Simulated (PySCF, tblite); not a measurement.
**C5H10FGaS2: geometry, infrared bands and NMR shifts**

What infrared bands and NMR shifts should C5H10FGaS2 (`F[C@@H]1S[C@@H]2CC[S@@+](C2)[GaH2-]1`) show?

Computed with tblite 0.8.0 and PySCF 2.14.0, with density-fitted response routines of our own, on a single molecule in the gas phase. Atoms count from 0, in the outputs and in this text.

## (1) The molecule as given

19 atoms, charge 0, multiplicity 1; geometry from: force field or distance geometry start.

Bonds of the start (Å): F0–C1 1.37, C1–S2 1.83, S2–C3 1.86, C3–C4 1.53, C4–C5 1.53, C5–S6 1.77, S6–C7 1.75, S6–Ga8 2.21, Ga8–C1 2.01, C7–C3 1.54, C1–H9 1.11, C3–H10 1.11, C4–H11 1.11, C4–H12 1.12, C5–H13 1.10, C5–H14 1.12, C7–H15 1.11, C7–H16 1.12, Ga8–H17 1.61, Ga8–H18 1.61.

## (2) Relaxing the molecule with GFN2-xTB

The job: settings as JSON, then the geometry in Å.

```
{"job": {"kind": "relax", "xc": "GFN2-xTB", "basis": "xTB"}, "charge": 0, "multiplicity": 1}
F      2.029900     0.964200    -1.008400
C      2.005700    -0.202400    -0.289900
S      1.033400    -1.493300    -1.149500
C     -0.726600    -0.944300    -0.877200
C     -1.002000     0.516100    -1.244200
C     -1.013300     1.401700     0.001500
S     -0.769700     0.335000     1.390500
C     -1.153000    -1.168700     0.581200
Ga     1.422300     0.150100     1.596300
H      3.050500    -0.575500    -0.206500
H     -1.350800    -1.608000    -1.519300
H     -0.270300     0.882200    -1.996700
H     -2.008300     0.580200    -1.720400
H     -1.981300     1.919300     0.105100
H     -0.205400     2.173300    -0.037900
H     -0.647800    -2.038800     1.057000
H     -2.257000    -1.327400     0.628600
H      1.789400    -1.094100     2.548600
H      2.044500     1.539600     2.133700
```

Run with:

```
OMP_NUM_THREADS=1 python probes_run.py task.json out
```

The driver reads the jobs from task.json and runs them one after another.

What it wrote:

```text
step      E/eV     max force
  0    -767.32174    2.990
  1    -767.60779    1.763
  2    -767.76845    0.672
  3    -767.81217    0.529
  4    -767.84297    0.428
  5    -767.86414    0.351
  6    -767.88110    0.293
  7    -767.89685    0.367
  8    -767.90957    0.262
  9    -767.91642    0.178
 10    -767.92119    0.183
 11    -767.92685    0.173
 12    -767.93290    0.213
 13    -767.93846    0.208
 14    -767.94313    0.189
 15    -767.94721    0.179
 16    -767.95134    0.176
 17    -767.95545    0.153
 18    -767.95902    0.189
 19    -767.96227    0.166
 20    -767.96567    0.172
 21    -767.96939    0.161
 22    -767.97334    0.163
 23    -767.97729    0.145
 24    -767.98117    0.154
 25    -767.98479    0.136
 26    -767.98774    0.141
 27    -767.99014    0.148
 28    -767.99245    0.139
 29    -767.99493    0.142
 30    -767.99748    0.123
 31    -768.00006    0.131
 32    -768.00299    0.151
 33    -768.00676    0.219
 34    -768.01120    0.248
 35    -768.01523    0.199
 36    -768.01823    0.132
 37    -768.02059    0.108
 38    -768.02269    0.106
 39    -768.02453    0.117
 40    -768.02613    0.126
 41    -768.02773    0.123
 42    -768.02973    0.110
 43    -768.03230    0.147
 44    -768.03499    0.145
 45    -768.03693    0.136
 46    -768.03866    0.127
 47    -768.04006    0.106
 48    -768.04212    0.085
 49    -768.04326    0.089
 50    -768.04512    0.091
 51    -768.04640    0.100
 52    -768.04767    0.078
 53    -768.04866    0.079
 54    -768.04968    0.080
 55    -768.05067    0.081
 56    -768.05162    0.068
 57    -768.05251    0.086
 58    -768.05330    0.080
 59    -768.05391    0.060
 60    -768.05434    0.041
 61    -768.05470    0.049
 62    -768.05509    0.050
 63    -768.05558    0.053
 64    -768.05601    0.045
 65    -768.05631    0.031
 66    -768.05654    0.036
 67    -768.05680    0.037
 68    -768.05710    0.041
 69    -768.05737    0.034
 70    -768.05756    0.030
 71    -768.05774    0.031
 72    -768.05793    0.032
 73    -768.05814    0.035
 74    -768.05834    0.027
 75    -768.05853    0.032
 76    -768.05873    0.032
 77    -768.05891    0.032
 78    -768.05904    0.023
 79    -768.05913    0.019
 80    -768.05920    0.025
 81    -768.05928    0.023
 82    -768.05935    0.020
 83    -768.05939    0.014
 84    -768.05943    0.013
 85    -768.05946    0.014
 86    -768.05951    0.020
 87    -768.05957    0.021
 88    -768.05962    0.014
 89    -768.05967    0.013
 90    -768.05972    0.018
 91    -768.05979    0.027
 92    -768.05987    0.031
 93    -768.05996    0.024
 94    -768.06003    0.016
 95    -768.06009    0.015
 96    -768.06015    0.020
 97    -768.06020    0.021
 98    -768.06026    0.017
 99    -768.06029    0.013
100    -768.06032    0.013
101    -768.06035    0.015
102    -768.06037    0.011
103    -768.06038    0.005
```

Step by step: (not every step is listed)

| step | energy from step 0 (eV) | largest force (eV/Å) |
| --- | --- | --- |
| 0 | 0.0000 | 2.9901 |
| 1 | -0.2861 | 1.7627 |
| 2 | -0.4467 | 0.6719 |
| 3 | -0.4904 | 0.5291 |
| 4 | -0.5212 | 0.4275 |
| 5 | -0.5424 | 0.3513 |
| 6 | -0.5594 | 0.2929 |
| 7 | -0.5751 | 0.3667 |
| 8 | -0.5878 | 0.2617 |
| 17 | -0.6337 | 0.1532 |
| 26 | -0.6660 | 0.1411 |
| 35 | -0.6935 | 0.1989 |
| 44 | -0.7133 | 0.1453 |
| 53 | -0.7269 | 0.0787 |
| 62 | -0.7333 | 0.0501 |
| 71 | -0.7360 | 0.0309 |
| 80 | -0.7375 | 0.0245 |
| 89 | -0.7379 | 0.0132 |
| 98 | -0.7385 | 0.0169 |
| 99 | -0.7386 | 0.0134 |
| 100 | -0.7386 | 0.0127 |
| 101 | -0.7386 | 0.0147 |
| 102 | -0.7386 | 0.0114 |
| 103 | -0.7386 | 0.0049 |

Close pairs (by a distance rule), those that changed most:

| bond | before (Å) | after (Å) | change (Å) |
| --- | --- | --- | --- |
| S6–Ga8 | 2.209 | 2.479 | +0.270 |
| S6–C7 | 1.750 | 1.832 | +0.082 |
| Ga8–H18 | 1.615 | 1.543 | -0.071 |
| F0–C1 | 1.370 | 1.439 | +0.068 |
| C5–S6 | 1.768 | 1.835 | +0.066 |
| C1–Ga8 | 2.006 | 2.059 | +0.054 |
| Ga8–H17 | 1.609 | 1.562 | -0.047 |
| C1–S2 | 1.830 | 1.798 | -0.033 |

The next job starts from the end point, and lists it.

## (3) Infrared spectrum with GFN2-xTB

The job: settings as JSON, then the geometry in Å.

```
{"job": {"kind": "ir", "xc": "GFN2-xTB", "basis": "xTB"}, "charge": 0, "multiplicity": 1}
F      2.288390     0.979133    -0.564902
C      1.989301    -0.374347    -0.179359
S      1.004871    -1.169394    -1.456594
C     -0.749293    -0.891203    -0.969885
C     -1.252330     0.522867    -1.250663
C     -0.869173     1.416197    -0.083234
S     -1.002686     0.371256     1.418686
C     -1.022456    -1.209575     0.492287
Ga     1.451072     0.191944     1.725970
H      2.955972    -0.887713    -0.261472
H     -1.266714    -1.608978    -1.611639
H     -0.828567     0.904233    -2.180206
H     -2.340196     0.492325    -1.348155
H     -1.553834     2.252537     0.042033
H      0.151077     1.799988    -0.163563
H     -0.272642    -1.887783     0.915528
H     -2.013764    -1.642682     0.628387
H      1.494129    -0.911230     2.830833
H      1.827041     1.661674     2.008487
```

What it wrote:

```text
mode    cm-1     km/mol
  1      73.1      0.64
  2      75.6      0.71
  3     131.6      2.32
  4     170.4      2.02
  5     184.8      5.73
  6     218.4     23.00
  7     236.8     34.01
  8     297.3      4.55
  9     316.5     10.10
 10     359.0      7.09
 11     398.5     62.49
 12     421.2      5.32
 13     467.9      4.92
 14     480.6     40.50
 15     544.8    316.99
 16     608.4     18.61
 17     625.6     16.84
 18     680.6    214.97
 19     694.2     80.99
 20     722.8     22.58
 21     740.8      3.83
 22     804.0     71.16
 23     846.7      1.71
 24     885.5      3.30
 25     937.3      0.89
 26     984.2      2.39
 27    1018.7      3.77
 28    1061.0     19.47
 29    1076.7      1.91
 30    1105.6      0.22
 31    1110.6      8.45
 32    1159.9      4.87
 33    1205.9      2.62
 34    1220.2     15.19
 35    1226.5      1.63
 36    1240.2      5.65
 37    1243.3      2.30
 38    1309.4      1.87
 39    1430.9      8.44
 40    1444.3      5.17
 41    1462.0      8.51
 42    1658.3    260.83
 43    1753.0    389.73
 44    2880.2     16.18
 45    2909.1      4.55
 46    2948.4      0.32
 47    2957.8      4.84
 48    2973.1     15.51
 49    2984.4      6.30
 50    3004.8      4.56
 51    3018.3      4.34
```

The strongest bands and the atoms that carry them (share of the mass-weighted mode):

| cm⁻¹ | km/mol | atoms |
| --- | --- | --- |
| 398 | 62.5 | H18 44 %, H17 37 % |
| 481 | 40.5 | H17 35 %, H18 31 %, C1 15 % |
| 545 | 317.0 | H18 46 %, H17 43 % |
| 681 | 215.0 | H18 38 %, H17 29 %, C5 13 % |
| 694 | 81.0 | C5 34 %, S6 15 %, H18 14 %, C7 11 % |
| 804 | 71.2 | C1 57 %, F0 34 % |
| 1658 | 260.8 | H17 94 % |
| 1753 | 389.7 | H18 94 % |

## (4) NMR shieldings: PBE0/pcSseg-1

Same as in step 3 but for these lines:

```diff
@@ -1,2 +1,2 @@
-{"job": {"kind": "ir", "xc": "GFN2-xTB", "basis": "xTB"}, "charge": 0, "multiplicity": 1}
+{"job": {"kind": "nmr", "xc": "PBE0", "basis": "pcSseg-1"}, "charge": 0, "multiplicity": 1}
 F      2.288390     0.979133    -0.564902
```

With the program's defaults for keys left out, this is: GIAO PBE0/pcSseg-1 NMR shielding, non-relativistic, gas phase.

What it wrote:

```text
coarse grid: 75968 points
cycle   1  E = -3016.3816483833  dE =  5.374e-01  |g| = 1.037e+00  |ddm| = 4.212e+00
cycle   2  E = -3016.3055352840  dE =  7.611e-02  |g| = 1.282e+00  |ddm| = 1.293e+00
cycle   3  E = -3016.4786766292  dE = -1.731e-01  |g| = 1.580e-01  |ddm| = 8.218e-01
cycle   4  E = -3016.4821874226  dE = -3.511e-03  |g| = 7.019e-02  |ddm| = 1.498e-01
cycle   5  E = -3016.4828348701  dE = -6.474e-04  |g| = 8.687e-03  |ddm| = 4.719e-02
cycle   6  E = -3016.4828498801  dE = -1.501e-05  |g| = 2.612e-03  |ddm| = 1.361e-02
cycle   7  E = -3016.4828515038  dE = -1.624e-06  |g| = 7.955e-04  |ddm| = 3.826e-03
final grid: 158152 points
cycle   8  E = -3016.4828486425  dE = -5.266e-08  |g| = 1.169e-03  |ddm| = 4.031e-03
cycle   9  E = -3016.4828481708  dE =  4.718e-07  |g| = 1.770e-03  |ddm| = 3.313e-03
cycle  10  E = -3016.4828490042  dE = -8.335e-07  |g| = 9.521e-05  |ddm| = 2.004e-03
cycle  11  E = -3016.4828490063  dE = -2.035e-09  |g| = 2.429e-05  |ddm| = 1.253e-04
cycle  12  E = -3016.4828490064  dE = -1.141e-10  |g| = 7.749e-06  |ddm| = 3.189e-05
converged SCF energy = -3016.4828490064

GIAO shielding tensors (ppm)
atom      isotropic    diamagn.    paramagn.     s11        s22        s33       span
  0 F      336.014     478.038    -142.024    238.133    358.839    411.071    172.937
  1 C       81.548     249.697    -168.149     24.335     65.386    154.923    130.589
  2 S      329.906    1054.552    -724.646    170.376    346.687    472.656    302.280
  3 C      134.066     248.529    -114.462    113.075    141.788    147.336     34.261
  4 C      141.806     246.730    -104.924    109.317    146.740    169.361     60.044
  5 C      146.365     251.066    -104.701    104.884    154.078    180.134     75.250
  6 S      546.789    1055.911    -509.123    249.356    602.834    788.176    538.820
  7 C      139.413     250.755    -111.342     98.757    154.179    165.302     66.545
  8 Ga    1437.563    2635.117   -1197.554   1379.220   1418.931   1514.537    135.317
  9 H       25.690      29.160      -3.470     21.318     26.672     29.082      7.764
 10 H       28.273      30.983      -2.711     23.558     25.751     35.509     11.950
 11 H       28.952      29.109      -0.157     24.459     26.167     36.231     11.772
 12 H       29.338      29.851      -0.513     23.659     26.792     37.562     13.903
 13 H       28.604      29.308      -0.704     22.917     25.738     37.156     14.239
 14 H       27.406      29.188      -1.782     22.510     27.227     32.481      9.971
 15 H       28.396      29.416      -1.020     25.059     26.403     33.726      8.667
 16 H       28.140      29.971      -1.831     22.140     26.069     36.211     14.071
 17 H       26.654      27.545      -0.890     19.896     22.241     37.827     17.931
 18 H       26.978      27.850      -0.872     21.002     22.344     37.589     16.587
```

Run time: 2.8 min. Hardware: 1 thread of Intel Xeon at 2.50GHz, shared host; peak memory 1.1 GiB.

Shifts follow as δ = σ(reference) − σ, with reference shieldings (ppm) from runs at the same level and on the same kind of geometry: 1H TMS 31.72, 13C TMS 186.9, 19F CFCl3 170.9, 33S CS2 504. The references are single molecules in the gas phase, so shifts against H2O, NH3, PH3, H3PO4 or CFCl3 are not on the usual liquid scales and can be off by tens of ppm.

| atoms | environment | σ (ppm) | δ (ppm) |
| --- | --- | --- | --- |
| C1 | sp3 CH bonded to F and Ga and S | 81.5 | 105.4 |
| C3 | sp3 CH bonded to S | 134.1 | 52.9 |
| C7 | sp3 CH2 bonded to S | 139.4 | 47.5 |
| C4 | sp3 CH2 in a ring | 141.8 | 45.1 |
| C5 | sp3 CH2 bonded to S | 146.4 | 40.6 |
| H9 | hydrogen on an sp3 CH bonded to F and Ga and S | 25.69 | 6.03 |
| H17 | hydrogen on a Ga bonded to C, S, in a 6-membered ring | 26.65 | 5.06 |
| H18 | hydrogen on a Ga bonded to C, S, in a 6-membered ring | 26.98 | 4.74 |
| H14 | hydrogen on an sp3 CH2 bonded to S | 27.41 | 4.31 |
| H16 | hydrogen on an sp3 CH2 bonded to S | 28.14 | 3.58 |
| H10 | hydrogen on an sp3 CH bonded to S | 28.27 | 3.44 |
| H15 | hydrogen on an sp3 CH2 bonded to S | 28.40 | 3.32 |
| H13 | hydrogen on an sp3 CH2 bonded to S | 28.60 | 3.11 |
| H11 | hydrogen on an sp3 CH2 in a ring | 28.95 | 2.76 |
| H12 | hydrogen on an sp3 CH2 in a ring | 29.34 | 2.38 |
| F0 | fluorine on an sp3 carbon | 336.0 | -165.1 |
| S2 | sulfide sulfur | 330 | 174 |
| S6 | sulfur bonded to 2 C, Ga, in a 5-membered ring | 547 | -43 |
| Ga8 | Ga bonded to C, S, 2 H, in a 6-membered ring | 1438 | – |

The run also stored atomic charges by several schemes (e):

| atoms | Mulliken | IAO | Hirshfeld | ESP fit |
| --- | --- | --- | --- | --- |
| F0 | -0.35 | -0.34 | -0.15 | -0.18 |
| C1 | -0.28 | -0.24 | -0.08 | -0.24 |
| S2 | 0.09 | 0.10 | -0.01 | -0.18 |
| C3 | -0.41 | -0.20 | -0.03 | -0.12 |
| C4 | -0.12 | -0.26 | -0.07 | -0.20 |
| C5 | -0.31 | -0.33 | -0.06 | 0.06 |
| S6 | -0.02 | 0.26 | 0.14 | -0.10 |
| C7 | -0.23 | -0.34 | -0.07 | -0.08 |
| Ga8 | 0.43 | 0.32 | 0.25 | 0.46 |

Mayer bond orders: F0–C1 0.74, C1–S2 1.05, S2–C3 1.03, C3–C4 0.97, C4–C5 1.01, C5–S6 0.94, S6–C7 0.95, S6–Ga8 0.37, Ga8–C1 0.61, C7–C3 0.96.

Ring of atoms C1, S2, C3, S6, C7, Ga8: NICS(0) -3.6, NICS(1) -3.3, NICS(1)zz 1.8 ppm (means of both faces).

Ring of atoms C3, C4, C5, S6, C7: NICS(0) -8.2, NICS(1) -4.2, NICS(1)zz -8.0 ppm (means of both faces).

## (5) What came out

```
                                 quantity                                                           value
strongest single infrared mode (GFN2-xTB)                                           1753 cm⁻¹, 390 km/mol
             zero-point energy (GFN2-xTB)                                                   83.4 kcal/mol
   13C shifts against TMS (PBE0/pcSseg-1)                               105.4, 52.9, 47.5, 45.1, 40.6 ppm
    1H shifts against TMS (PBE0/pcSseg-1)  6.03, 5.06, 4.74, 4.31, 3.58, 3.44, 3.32, 3.11, 2.76, 2.38 ppm
 19F shifts against CFCl3 (PBE0/pcSseg-1)                                                      -165.1 ppm
   33S shifts against CS2 (PBE0/pcSseg-1)                                                    174, -43 ppm
         shieldings of Ga (PBE0/pcSseg-1)                                                  Ga8 1437.6 ppm
```

In words: Over 103 steps the energy fell by 0.739 eV; of the close pairs, S6–Ga8 changed most, 2.209 to 2.479 Å. No mode is imaginary among the 51: a minimum at this level. The strongest single mode, at 1753 cm⁻¹, moves mainly H18. Unscaled tight-binding wavenumbers are off by several per cent, some by more. Its intensities can rank the bands wrongly. The most deshielded carbon is C1 (sp3 CH bonded to F and Ga and S), at 105.4 ppm: pulled downfield by the heteroatom. The most deshielded hydrogen is H9 (hydrogen on an sp3 CH bonded to F and Ga and S), at 6.03 ppm: its carbon carries F, which withdraws density. At PBE0/pcSseg-1: The largest span, 539 ppm, is at S6, where the paramagnetic term is -509 ppm. Spin-orbit coupling is left out, which matters for shieldings and couplings at and beside the heavy atoms.
